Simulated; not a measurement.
# C2H4AlCl, SMILES C=[CH][AlH][Cl]: an atomisation energy

Computed with an electronic-structure code, Python API.

Interactive session:
```pycon
>>> from collections import Counter
>>> import dft as az
>>> def energy_of(molecule, charge=0, unpaired=0):
...     calc = molecule.calculation().basis(gaussian="def2-SVP").functional("b3lyp").accuracy("high")
...     if charge:
...         calc = calc.charge(charge)
...     if unpaired:
...         calc = calc.spin("collinear", total=unpaired)
...     return calc.run(threads=1).report["free_energy_ev"]
...
>>> molecule = (
...     az.Crystal.molecule()
...     .atom("C", (-0.3252, 1.2983, -0.2954))
...     .atom("C", (0.4298, 0.5016, 0.3412))
...     .atom("Al", (0.1916, -1.4517, 0.181))
...     .atom("Cl", (-1.3033, -2.2939, -1.0728))
...     .atom("H", (-1.1725, 0.9656, -0.9574))
...     .atom("H", (-0.2357, 2.4307, -0.2092))
...     .atom("H", (1.255, 0.897, 0.9734))
...     .atom("H", (1.2524, -2.4048, 0.9835))
... )
>>> unpaired = {"C": 2, "Al": 1, "Cl": 1, "H": 1}
>>> counts = Counter(site.symbol for site in molecule.cartesian_sites)
>>> atom_energy = {s: energy_of(az.Crystal.molecule().atom(s, (0, 0, 0)), 0, unpaired[s]) for s in counts}

>>> whole = energy_of(molecule, 0, 0)
>>> for s, e in atom_energy.items():
...     print(f"{s:2s} x{counts[s]}  {e:14.5f} eV")
...
C  x2     -1028.97301 eV
Al x1     -6593.36168 eV
Cl x1    -12517.40107 eV
H  x4       -13.63995 eV
>>> print(f"C2H4AlCl: {whole:.5f} eV")
C2H4AlCl: -21253.07437 eV
>>> split = sum(counts[s] * e for s, e in atom_energy.items()) - whole
>>> print(f"atomisation energy (no zero-point term): {split:.3f} eV, {split / sum(counts.values()):.3f} eV an atom")
atomisation energy (no zero-point term): 29.806 eV, 3.726 eV an atom
```

29.806 eV from the electronic energies, without the zero-point term.

What to keep in mind:
- The settings weren't tested for convergence.
- The geometry is a force-field or estimated start, not a minimum of this method, and the basis set is short of its limit. All parts are taken at fixed geometry, without zero-point energy.
- b3lyp holds the VWN-RPA fit, as in Gaussian; the form of ORCA and Turbomole is b3lyp5.
- Wall time of the script: 7.9 s on 1 thread of Arm Neoverse V2 (shared host), peak memory 0.34 GiB.

(Lines on the test bed's own set-up are left out of the output.)
